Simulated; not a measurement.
# ScHg2: one candidate structure

Where does ScHg2 go from the start given, 2H molybdenite type (P6_3/mmc, No. 194)?

Computed with an electronic-structure code (DFT PBE, scalar-relativistic, plane waves, PAW, unless a step's input says otherwise).

## Step 1: The structure to begin with

Symmetry: P6_3/mmc, No. 194, hexagonal system. The conventional cell has a = 3.384 Å, b = 3.384 Å, c = 13.161 Å, α = 90.00°, β = 90.00°, γ = 120.00°. Sc (site symmetry -6m2) has 6 Hg at 2.53 Å as nearest neighbours. Hg (site symmetry 3m) is surrounded by 3 Sc at 2.53 Å.

As a file:

```
CELL_PARAMETERS angstrom
3.38353 0.00000 0.00000
-1.69176 2.93022 0.00000
0.00000 0.00000 13.16053
ATOMIC_POSITIONS crystal
Sc 0.33333 0.66667 0.25000
Sc 0.66667 0.33333 0.75000
Hg 0.33333 0.66667 0.62750
Hg 0.66667 0.33333 0.12750
Hg 0.33333 0.66667 0.87250
Hg 0.66667 0.33333 0.37250
```

## Step 2: A first look at the start

File input.yaml:

```yaml
crystal:
  lattice:
    - [3.3835257485, 0.0, 0.0]
    - [-1.6917628742, 2.9302192526, 0.0]
    - [0.0, 0.0, 13.160527681]
  atoms:
    - { symbol: Sc, position: [0.3333333333, 0.6666666667, 0.25] }
    - { symbol: Sc, position: [0.6666666667, 0.3333333333, 0.75] }
    - { symbol: Hg, position: [0.3333333333, 0.6666666667, 0.6275] }
    - { symbol: Hg, position: [0.6666666667, 0.3333333333, 0.1275] }
    - { symbol: Hg, position: [0.3333333333, 0.6666666667, 0.8725] }
    - { symbol: Hg, position: [0.6666666667, 0.3333333333, 0.3725] }
basis:
  ecutwfc: 420
kpoints:
  mp_grid: { grid: [6, 6, 2] }
hamiltonian:
  xc: pbe
scf:
  occupations: { method: gaussian, width: 0.1 }
  lower_state_search: "off"
output:
  forces: true
  stress: true
  eigenvalues: true
```

The run is started by

```bash
$ dft run input.yaml --threads 1 --pin off --max-ram 2560MiB --backend cpu --events-out ev --progress --plain --runs-dir out
```

The log of the run, cut to the lines that bear on the results:

```text
[...]
SCF converged after 8 iterations
Free energy (F): -59521.484947 eV
[...]
E sigma→0 (E₀):  -59521.472043 eV
Entropy (-TS):   -0.025807 eV (-4.301 meV/atom)
Fermi energy:    14.815977 eV
[...]
--- Forces (eV/Å), atoms counted from 1 ---
  atom   1  Sc    -0.00000000    -0.00000000     0.00000000
  atom   2  Sc     0.00000000     0.00000000     0.00000000
  atom   3  Hg    -0.00000000    -0.00000000    -4.66452755
  atom   4  Hg     0.00000000     0.00000000    -4.66452755
  atom   5  Hg    -0.00000000    -0.00000000     4.66452755
  atom   6  Hg     0.00000000     0.00000000     4.66452755
[...]
--- Stress (GPa, compression-positive) ---
       26.549377      -0.000000       0.000000
       -0.000000      26.549377       0.000000
        0.000000       0.000000      32.441218
  P = ⅓ Tr σ = 28.5133 GPa (285.133 kbar)
--- Band table (eV; the first three rows and the last of 14) ---
[...]
```

Run time: 6.1 s. Hardware: 1 thread of Arm Neoverse V2, shared host; peak memory 0.42 GiB.

The probe gives pressure 28.5 GPa, largest force 4.66 eV/Å, gap on this mesh none (metal). Stress or forces are large, so a loose relaxation on a coarse mesh comes first.

## Step 3: Rough relaxation on the coarse mesh

Changes to input.yaml since step 2:

```diff
@@ -25 +25,6 @@
   eigenvalues: true
+relax:
+  adjacent_minimum: "off"
+  f_tol: 0.04
+  max_steps: 70
+  cell: { stress_tol: 0.4 }
```

The run is started by

```bash
$ dft run input.yaml --threads 1 --pin off --max-ram 2560MiB --backend cpu --events-out ev --progress --plain --runs-dir out
```

The log of the run:

```text
Warning: RAYON_NUM_THREADS=1 ignored (pool sized by the plan → 1); use --threads N
Engine: dft, aarch64-unknown-linux-gnu
Pseudopotentials: kind: paw
Pseudopotential: Sc, paw, valence charge 11, recommended cutoff 420 eV (normal), Sc.paw
Pseudopotential: Hg, paw, valence charge 20, recommended cutoff 420 eV (normal), Hg.paw
Functional definition: PBE
  parameter kappa = 0.804
  parameter beta = 0.06672455060314922
  exchange = pbe_x(kappa = kappa, mu = beta*pi^2/3)
  correlation = pbe_c(beta = beta)
Crystal: 6 atoms, lattice volume = 130.480 Å³
Basis set: ecut = 420 eV, 2563 PW (Γ), exchange–correlation on 48×48×180 points (8 copies of the dense FFT grid, shifted against one another)
Bands: 62, of which v1, the nominal top of the filled ones, is band 51 counted from 1 (50 counted from 0)
Symmetry: 24 space group operations
Space group: P63/mmc (ITA 194), of the structure as read, at distance tolerance 5.1e-5 Å
k-points: 14 of 72
Non-local potential: Sc, projectors of the file, l = 0: 3, l = 1: 2, l = 2: 3, l = 3: 1
Non-local potential: Hg, projectors of the file, l = 0: 3, l = 1: 2, l = 2: 2, l = 3: 1
PAW form: soft (Blöchl's): semilocal exchange-correlation on the pseudo side does not see the compensation charge
PAW one-centre angular grid: Sc, 590 points (default); XC on 64 Gauss nodes
PAW one-centre angular grid: Hg, 590 points (default); XC on 64 Gauss nodes
Initial density: superposition of atomic densities (neutral atoms: chi_scale 0, normalization atom), corrected by the library's trained network
Initial wavefunctions: pseudopotential atomic-orbital guess
Functional: x = pbe(κ = 0.804, μ = 0.2195149727645171), c = pbe(β = 0.06672455060314922)
SCF iter   1: F=—  HF=-59521.512777 eV  |F-HF|=—  |Δ(HF+E_count)|=         —  Δρ=6.40e-3  dr2=1.99e-1  ethr=1.77e-3  ⟨swp⟩=5.5  Hψ=2786  notcnv=0  defer=1
preconditioner: auto → LDOS  [metal: Δε(μ)=0.048 eV  Ē_g=9.205 eV  σ=0.100 eV  W_gap=0.27  n_scr=52 (ndim 8)  ℏωp=23.9 eV  f_vac=0.029  D(μ)=4.63/eV (n_scr^D=40)  β→1.0]
SCF iter   2: F=—  HF=-59521.486632 eV  |F-HF|=—  |Δ(HF+E_count)|=   2.61e-2  Δρ=3.10e-3  dr2=1.19e-2  ethr=1.95e-4  ⟨swp⟩=2.7  Hψ=1419  notcnv=0  defer=35
SCF iter   3: F=—  HF=-59521.487680 eV  |F-HF|=—  |Δ(HF+E_count)|=   1.05e-3  Δρ=1.99e-3  dr2=1.66e-2  ethr=1.17e-5  ⟨swp⟩=2.0  Hψ=1470  notcnv=0  defer=35
SCF iter   4: F=—  HF=-59521.485019 eV  |F-HF|=—  |Δ(HF+E_count)|=   2.66e-3  Δρ=5.62e-4  dr2=4.91e-4  ethr=1.17e-5  ⟨swp⟩=2.0  Hψ=1189  notcnv=0  defer=35
SCF iter   5: F=—  HF=-59521.484925 eV  |F-HF|=—  |Δ(HF+E_count)|=   9.38e-5  Δρ=1.33e-4  dr2=3.08e-5  ethr=4.81e-7  ⟨swp⟩=2.0  Hψ=1254  notcnv=0  defer=35
SCF iter   6: F=—  HF=-59521.484946 eV  |F-HF|=—  |Δ(HF+E_count)|=   2.10e-5  Δρ=4.06e-5  dr2=1.40e-6  ethr=3.02e-8  ⟨swp⟩=2.1  Hψ=1264  notcnv=0  defer=36
SCF iter   7: F=—  HF=-59521.484947 eV  |F-HF|=—  |Δ(HF+E_count)|=   6.90e-7  Δρ=1.75e-5  dr2=3.30e-7  ethr=1.38e-9  ⟨swp⟩=2.0  Hψ=1459  notcnv=0  defer=36
SCF iter   8: F=-59521.484947 eV  HF=-59521.484947 eV  |F-HF|=6.92e-9  |Δ(HF+E_count)|=   1.97e-8  Δρ=4.00e-6  dr2=1.33e-8  ethr=9.80e-11  ⟨swp⟩=8.9  Hψ=3217  notcnv=0
SCF 1 converged in 8 iterations: F = -59521.484947 eV  dr2 = 1.33e-8
relax step   1: F+E_penalty+E_count = -59521.48494652 eV  Δ(F+E_penalty+E_count) = +0.000e0 eV  max|allowed force component| = 4.665e0 eV/Å  Δτ_max = 0.0000 Å  P = +28.513 GPa  Ω = 130.480 Å³  (8 SCF iters, dr2 threshold 1.00e-7 eV, accepted)
Crystal: 6 atoms, lattice volume = 145.020 Å³
Basis set: ecut = 420 eV, 2823 PW (Γ), exchange–correlation on 48×48×180 points (8 copies of the dense FFT grid, shifted against one another)
Initial density: handed on by an earlier stage of this run
Initial wavefunctions: those handed on with the density
iter 1 solved again at ethr=2.73e-3 eV; its pass at ethr=3.10e-3 eV (dr2=2.79e0 eV) is discarded
SCF iter   1: F=—  HF=-59525.856718 eV  |F-HF|=—  |Δ(HF+E_count)|=         —  Δρ=2.70e-2  dr2=2.81e0  ethr=2.73e-3  ⟨swp⟩=1.0  Hψ=3796  notcnv=0
preconditioner: auto → Kerker (q_TF=auto, 2.573 Å⁻¹)  [metal: Δε(μ)=0.068 eV  Ē_g=8.946 eV  σ=0.100 eV  W_gap=0.36  n_scr=52 (ndim 8)  ℏωp=22.7 eV  f_vac=0.008  D(μ)=3.50/eV (n_scr^D=14)]
SCF iter   2: F=—  HF=-59525.398736 eV  |F-HF|=—  |Δ(HF+E_count)|=   4.58e-1  Δρ=1.14e-2  dr2=5.23e-1  ethr=2.73e-3  ⟨swp⟩=2.6  Hψ=1077  notcnv=0
SCF iter   3: F=—  HF=-59525.319402 eV  |F-HF|=—  |Δ(HF+E_count)|=   7.93e-2  Δρ=4.54e-3  dr2=2.16e-2  ethr=5.13e-4  ⟨swp⟩=2.0  Hψ=1114  notcnv=0  defer=51
SCF iter   4: F=—  HF=-59525.319653 eV  |F-HF|=—  |Δ(HF+E_count)|=   2.52e-4  Δρ=9.38e-4  dr2=5.05e-3  ethr=2.12e-5  ⟨swp⟩=2.0  Hψ=1406  notcnv=0  defer=51
SCF iter   5: F=—  HF=-59525.319230 eV  |F-HF|=—  |Δ(HF+E_count)|=   4.23e-4  Δρ=3.31e-4  dr2=2.16e-4  ethr=4.95e-6  ⟨swp⟩=2.0  Hψ=897  notcnv=0  defer=51
SCF iter   6: F=—  HF=-59525.319104 eV  |F-HF|=—  |Δ(HF+E_count)|=   1.26e-4  Δρ=1.01e-4  dr2=3.44e-5  ethr=2.12e-7  ⟨swp⟩=2.3  Hψ=1341  notcnv=0  defer=51
SCF iter   7: F=—  HF=-59525.319100 eV  |F-HF|=—  |Δ(HF+E_count)|=   3.66e-6  Δρ=4.15e-5  dr2=8.44e-6  ethr=3.37e-8  ⟨swp⟩=2.1  Hψ=1211  notcnv=0  defer=51
SCF iter   8: F=—  HF=-59525.319100 eV  |F-HF|=—  |Δ(HF+E_count)|=   2.44e-8  Δρ=1.42e-5  dr2=6.24e-7  ethr=8.27e-9  ⟨swp⟩=2.0  Hψ=893  notcnv=0  defer=51
SCF iter   9: F=-59525.319100 eV  HF=-59525.319100 eV  |F-HF|=4.36e-8  |Δ(HF+E_count)|=   1.33e-7  Δρ=5.73e-6  dr2=8.31e-8  ethr=5.88e-10  ⟨swp⟩=8.9  Hψ=2968  notcnv=0
SCF 2 converged in 9 iterations: F = -59525.319100 eV  dr2 = 8.31e-8
relax step   2: F+E_penalty+E_count = -59525.31910032 eV  Δ(F+E_penalty+E_count) = -3.834e0 eV  max|allowed force component| = 1.733e0 eV/Å  Δτ_max = 0.1949 Å  P = +6.434 GPa  Ω = 145.020 Å³  energy of the carried Pulay correction = -4.944e-3 eV  (9 SCF iters, dr2 threshold 6.00e-7 eV, accepted)
Crystal: 6 atoms, lattice volume = 140.506 Å³
Basis set: ecut = 420 eV, 2775 PW (Γ), exchange–correlation on 48×48×180 points (8 copies of the dense FFT grid, shifted against one another)
iter 1 solved again at ethr=7.21e-4 eV; its pass at ethr=3.10e-3 eV (dr2=7.35e-1 eV) is discarded
SCF iter   1: F=—  HF=-59526.387020 eV  |F-HF|=—  |Δ(HF+E_count)|=         —  Δρ=1.34e-2  dr2=7.06e-1  ethr=7.21e-4  ⟨swp⟩=1.1  Hψ=3765  notcnv=0
preconditioner: auto → Kerker (q_TF=auto, 2.586 Å⁻¹)  [metal: Δε(μ)=0.059 eV  Ē_g=8.099 eV  σ=0.100 eV  W_gap=0.32  n_scr=52 (ndim 8)  ℏωp=23.0 eV  f_vac=0.000  D(μ)=7.63/eV (n_scr^D=78)]
SCF iter   2: F=—  HF=-59526.300729 eV  |F-HF|=—  |Δ(HF+E_count)|=   8.63e-2  Δρ=7.70e-3  dr2=2.58e-1  ethr=6.92e-4  ⟨swp⟩=1.1  Hψ=870  notcnv=0
SCF iter   3: F=—  HF=-59526.256961 eV  |F-HF|=—  |Δ(HF+E_count)|=   4.38e-2  Δρ=1.45e-3  dr2=2.86e-3  ethr=2.53e-4  ⟨swp⟩=2.0  Hψ=1396  notcnv=0
SCF iter   4: F=—  HF=-59526.256525 eV  |F-HF|=—  |Δ(HF+E_count)|=   4.36e-4  Δρ=4.57e-4  dr2=1.19e-3  ethr=2.81e-6  ⟨swp⟩=2.0  Hψ=1450  notcnv=0
SCF iter   5: F=—  HF=-59526.256346 eV  |F-HF|=—  |Δ(HF+E_count)|=   1.79e-4  Δρ=1.60e-4  dr2=8.14e-5  ethr=1.17e-6  ⟨swp⟩=2.6  Hψ=1218  notcnv=0
SCF iter   6: F=—  HF=-59526.256347 eV  |F-HF|=—  |Δ(HF+E_count)|=   4.60e-7  Δρ=6.40e-5  dr2=1.00e-5  ethr=7.98e-8  ⟨swp⟩=2.0  Hψ=1245  notcnv=0
SCF iter   7: F=-59526.256347 eV  HF=-59526.256347 eV  |F-HF|=1.75e-8  |Δ(HF+E_count)|=   8.13e-9  Δρ=1.49e-5  dr2=4.68e-7  ethr=5.88e-10  ⟨swp⟩=2.8  Hψ=2943  notcnv=0
SCF 3 converged in 7 iterations: F = -59526.256347 eV  dr2 = 4.68e-7
relax step   3: F+E_penalty+E_count = -59526.25634656 eV  Δ(F+E_penalty+E_count) = -9.372e-1 eV  max|allowed force component| = 8.965e-1 eV/Å  Δτ_max = 0.1943 Å  P = +2.888 GPa  Ω = 140.506 Å³  energy of the carried Pulay correction = -3.466e-3 eV  (7 SCF iters, dr2 threshold 6.00e-7 eV, accepted)
[... 11 lines left out ...]
relax step   4: F+E_penalty+E_count = -59526.46593728 eV  Δ(F+E_penalty+E_count) = -2.096e-1 eV  max|allowed force component| = 4.610e-1 eV/Å  Δτ_max = 0.0586 Å  P = -0.282 GPa  Ω = 146.404 Å³  energy of the carried Pulay correction = -5.387e-3 eV  (7 SCF iters, dr2 threshold 6.00e-7 eV, accepted)
[... 13 lines left out ...]
relax step   5: F+E_penalty+E_count = -59526.34261757 eV  Δ(F+E_penalty+E_count) = +1.233e-1 eV  max|allowed force component| = 7.843e-1 eV/Å  Δτ_max = 0.1654 Å  P = +4.009 GPa  Ω = 135.992 Å³  energy of the carried Pulay correction = -1.937e-3 eV  (8 SCF iters, dr2 threshold 6.00e-7 eV, rejected (line search))
[... 15 lines left out ...]
relax step   6: F+E_penalty+E_count = -59526.54774618 eV  Δ(F+E_penalty+E_count) = -8.181e-2 eV  max|allowed force component| = 1.561e-2 eV/Å  Δτ_max = 0.0827 Å  P = +0.257 GPa  Ω = 143.130 Å³  energy of the carried Pulay correction = -4.330e-3 eV  (9 SCF iters, accepted)
Initial wavefunctions: pseudopotential atomic-orbital guess (no wavefunctions were taken with the density)
iter 1 solved again at ethr=5.26e-8 eV; its pass at ethr=3.10e-3 eV (dr2=5.37e-5 eV) is discarded
SCF iter   1: F=—  HF=-59526.549901 eV  |F-HF|=—  |Δ(HF+E_count)|=         —  Δρ=3.61e-4  dr2=1.07e-5  ethr=5.26e-8  ⟨swp⟩=3.0  Hψ=4883  notcnv=0
preconditioner: auto → Kerker (q_TF=auto, 2.579 Å⁻¹)  [metal: Δε(μ)=0.042 eV  Ē_g=7.895 eV  σ=0.100 eV  W_gap=0.23  n_scr=52 (ndim 8)  ℏωp=22.8 eV  f_vac=0.000  D(μ)=5.70/eV (n_scr^D=52)]
SCF iter   2: F=—  HF=-59526.550668 eV  |F-HF|=—  |Δ(HF+E_count)|=   7.67e-4  Δρ=1.85e-4  dr2=2.75e-6  ethr=1.05e-8  ⟨swp⟩=2.3  Hψ=1532  notcnv=0
SCF iter   3: F=—  HF=-59526.550927 eV  |F-HF|=—  |Δ(HF+E_count)|=   2.59e-4  Δρ=8.99e-6  dr2=2.02e-8  ethr=2.70e-9  ⟨swp⟩=2.7  Hψ=1529  notcnv=0
iter 4 did not close the SCF: its close was put off for the readings that it lacked (scf_convergence_deferred on its scf_iter line)
SCF iter   4: F=-59526.550927 eV  HF=-59526.550927 eV  |F-HF|=8.27e-9  |Δ(HF+E_count)|=   3.12e-7  Δρ=1.18e-6  dr2=1.72e-9  ethr=1.98e-11  ⟨swp⟩=2.0  Hψ=1244  notcnv=0
iter 5 did not close the SCF: its close was put off for the readings that it lacked (scf_convergence_deferred on its scf_iter line)
SCF iter   5: F=-59526.550927 eV  HF=-59526.550927 eV  |F-HF|=1.67e-10  |Δ(HF+E_count)|=   9.14e-9  Δρ=2.04e-7  dr2=2.39e-10  ethr=1.69e-12  ⟨swp⟩=2.0  Hψ=930  notcnv=0
SCF iter   6: F=-59526.550927 eV  HF=-59526.550927 eV  |F-HF|=0.00e0  |Δ(HF+E_count)|=  1.46e-11  Δρ=6.34e-8  dr2=1.05e-11  ethr=1.00e-12  ⟨swp⟩=2.1  Hψ=2182  notcnv=0
SCF 7 converged in 6 iterations: F = -59526.550927 eV  dr2 = 1.05e-11
relax step   7: F+E_penalty+E_count = -59526.55092721 eV  Δ(F+E_penalty+E_count) = -3.181e-3 eV  max|allowed force component| = 1.553e-2 eV/Å  Δτ_max = 0.0000 Å  P = +0.242 GPa  Ω = 143.130 Å³  stress off target by 3.08e-1 GPa  SCF on the basis re-selected at this cell (its energy is not comparable with the rows above)  (6 SCF iters)
basis re-selected at this cell: Δ(F+E_penalty+E_count) = -3.181e-3 eV, ΔP = -0.016 GPa vs the last step (what re-selecting the basis moved, of the pressure what is left beyond the Pulay correction that the steps carried, after the strain that the cell walked since its last selection, with what the two solves' SCF thresholds leave and, on support functions, any second-order correction that the steps lacked; it is no measure of the basis error at this ecutwfc). This SCF's stress stands 3.08e-1 GPa from its target on what of the cell is left free (relax.cell.stress_tol is 4.00e-1 GPa) and its largest allowed force component is 1.55e-2 eV/Å (relax.f_tol is 4.00e-2 eV/Å): within both
SCF converged after 6 iterations
Free energy (F): -59526.550927 eV
Harris-Foulkes:  -59526.550927 eV  (|F-HF|=0.00e0)
Internal energy: -59526.522402 eV  (E = F + TS)
E sigma→0 (E₀):  -59526.536665 eV
Entropy (-TS):   -0.028525 eV (-4.754 meV/atom)
Fermi energy:    13.137557 eV
--- Per-component energies (eV) ---
  E_band       = -1970.856654
  E_kinetic    = 2936.881263
  E_local      = -12674.682854  (includes V_loc(G=0)·N_el)
  E_nonlocal   = 447.770956
  E_hartree    = 5312.736932
  E_xc         = -1093.526301
  E_vxc        = -1311.762665  (∫ρ·V_xc dr)
  E_paw        = -41685.399731  (= ΣΔE_a)
  E_vpaw       = -1994.540868  (= ΣTr[D̂ρ^β])
  E_aug_tail   = 0.003718  (compensation charges beyond the density's cutoff)
  E_ewald      = -12770.306386
  E_smearing   = -0.028525  (= −TS)
  E_closure    = -0.000000  (closes the sum)
  Σ components = -59526.550927   (vs F -59526.550927, Δ=0.00e0)
--- Forces (eV/Å), atoms counted from 1 ---
  atom   1  Sc    -0.00000000    -0.00000000     0.00000000
  atom   2  Sc     0.00000000     0.00000000    -0.00000000
  atom   3  Hg     0.00000000     0.00000000     0.01552679
  atom   4  Hg    -0.00000000    -0.00000000     0.01552679
  atom   5  Hg     0.00000000     0.00000000    -0.01552679
  atom   6  Hg    -0.00000000    -0.00000000    -0.01552679
  max |Σ_I F_I| component: 4.86e-17 eV/Å
--- Stress (GPa, compression-positive) ---
        0.208398       0.000000       0.000000
        0.000000       0.208398       0.000000
        0.000000       0.000000       0.308306
  P = ⅓ Tr σ = 0.2417 GPa (2.417 kbar)
--- Band table (eV; the first three rows and the last of 14) ---
  k-point 0: bands = ["-101.9374", "-101.9374", "-101.9361", "-101.9361", "-50.4078", "-50.4076", "-50.3805", "-50.3803", "-50.3469", "-50.3469", "-50.3469", "-50.3469", "-50.3382", "-50.3382", "-50.3382", "-50.3382", "-37.0229", "-37.0229", "-15.6664", "-15.6662", "-15.5593", "-15.5593", "-15.5593", "-15.5593", "4.8054", "5.3021", "5.3633", "5.4395", "5.8020", "5.8020", "5.8391", "5.8391", "5.8936", "5.8936", "5.9392", "5.9392", "6.0745", "6.3086", "6.3466", "6.3466", "6.3965", "6.3965", "6.7267", "6.7267", "6.7823", "6.7823", "6.8562", "8.9624", "10.2565", "13.1422", "14.0769", "14.2817", "14.2817", "14.3489", "14.3489", "14.3638", "15.1828", "15.1828", "15.1871", "15.1871", "18.1164", "22.0053"]
  k-point 1: bands = ["-101.9374", "-101.9374", "-101.9361", "-101.9361", "-50.4077", "-50.4077", "-50.3804", "-50.3804", "-50.3469", "-50.3469", "-50.3469", "-50.3469", "-50.3382", "-50.3382", "-50.3382", "-50.3382", "-37.0229", "-37.0229", "-15.6663", "-15.6663", "-15.5593", "-15.5593", "-15.5593", "-15.5593", "5.0113", "5.0113", "5.3997", "5.3997", "5.8200", "5.8200", "5.8200", "5.8200", "5.9151", "5.9151", "5.9151", "5.9151", "6.1462", "6.1462", "6.3727", "6.3727", "6.3727", "6.3727", "6.7550", "6.7550", "6.7550", "6.7550", "7.7537", "7.7537", "11.7693", "11.7693", "14.3128", "14.3128", "14.3150", "14.3150", "14.3150", "14.3150", "15.1852", "15.1852", "15.1852", "15.1852", "19.6156", "19.6156"]
  k-point 2: bands = ["-101.9373", "-101.9373", "-101.9362", "-101.9361", "-50.4063", "-50.4062", "-50.3826", "-50.3824", "-50.3477", "-50.3477", "-50.3475", "-50.3475", "-50.3399", "-50.3399", "-50.3383", "-50.3383", "-37.0197", "-37.0197", "-15.6616", "-15.6615", "-15.5922", "-15.5922", "-15.5673", "-15.5672", "5.2244", "5.4774", "5.5332", "5.6328", "5.6746", "5.7617", "5.8206", "5.8494", "5.8925", "5.9310", "6.0339", "6.0800", "6.1497", "6.2652", "6.3265", "6.3431", "6.4008", "6.4520", "6.5550", "6.7596", "6.8008", "6.8219", "7.4729", "9.2187", "10.9306", "13.3306", "13.7398", "13.9338", "13.9829", "14.5707", "14.6472", "14.6516", "15.0468", "15.0929", "15.1079", "16.1085", "17.7226", "19.0904"]
  k-point 13: bands = ["-101.9366", "-101.9366", "-101.9366", "-101.9366", "-50.3954", "-50.3954", "-50.3953", "-50.3953", "-50.3535", "-50.3535", "-50.3452", "-50.3452", "-50.3452", "-50.3452", "-50.3409", "-50.3409", "-37.0082", "-37.0082", "-15.6522", "-15.6522", "-15.6489", "-15.6489", "-15.6449", "-15.6449", "5.4513", "5.4513", "5.5999", "5.5999", "5.6511", "5.6511", "5.9884", "5.9884", "6.1201", "6.1201", "6.1269", "6.1269", "6.4059", "6.4059", "6.5679", "6.5679", "6.6152", "6.6152", "6.7120", "6.7120", "10.2205", "10.2205", "10.3281", "10.3281", "12.4523", "12.4523", "13.1007", "13.1007", "13.3288", "13.3288", "13.3753", "13.3753", "15.3055", "15.3055", "15.5766", "15.5766", "16.0990", "16.0990"]
--- Relaxed structure (6 steps of the walk, 5 accepted, 1 SCFs on fresh bases) ---
  F+E_penalty+E_count = -59526.55092721 eV   max|allowed force component| = 1.553e-2 eV/Å   (the final SCF, on the basis selected at the relaxed cell)
  cell:  # Å, volume = 143.1298 Å³
    - [3.551276986258715, -3.029865087148393e-11, 0.0]
    - [-1.7756384931031177, 3.075496085990236, 0.0]
    - [0.0, 0.0, 13.104799954858457]
  atoms:
    - { symbol: Sc, position: [0.3333333333333333, 0.6666666666666666, 0.25000000000000006] }
    - { symbol: Sc, position: [0.6666666666666666, 0.3333333333333334, 0.7500000000000001] }
    - { symbol: Hg, position: [0.3333333333333333, 0.6666666666666666, 0.5871896219750352] }
    - { symbol: Hg, position: [0.6666666666666666, 0.3333333333333334, 0.08718962197503519] }
    - { symbol: Hg, position: [0.3333333333333333, 0.6666666666666666, 0.912810378024965] }
    - { symbol: Hg, position: [0.6666666666666666, 0.3333333333333334, 0.4128103780249649] }
```

It took 49 s on 1 thread of Arm Neoverse V2, shared host; peak memory 0.44 GiB.

The steps of the relaxation:

```
step  energy from step 1 (eV/cell)  largest force component (eV/Å)  pressure (GPa)  volume (Å³)
   1                        0.0000                          4.6645           28.51       130.48
   2                       -3.8342                          1.7327            6.43       145.02
   3                       -4.7714                          0.8965            2.89       140.51
   4                       -4.9810                          0.4610           -0.28       146.40
   5                       -4.8577                          0.7843            4.01       135.99
   6                       -5.0628                          0.0156            0.26       143.13
   7                       -5.0660                          0.0155            0.24       143.13
```

Step 1 is the start. Step 7 repeats the geometry before it on a plane-wave basis chosen anew for that cell, so its energy need not be comparable with the rows above. Step 5 was tried and not accepted.

|  | before | after | change |
| --- | --- | --- | --- |
| a (Å) | 3.384 | 3.551 | +5.0 % |
| b (Å) | 3.384 | 3.551 | +5.0 % |
| c (Å) | 13.161 | 13.105 | -0.4 % |
| volume (Å³/atom) | 21.75 | 23.85 | +9.7 % |
| shortest distance (Å) | 2.533 | 2.959 | +16.8 % |
| space group (0.01 Å) | P6_3/mmc | P6_3/mmc | same |

Forces and stress were held to the start's 24 operations: a distortion of lower symmetry was not tested.

(Part 1 of 2 ends here.)
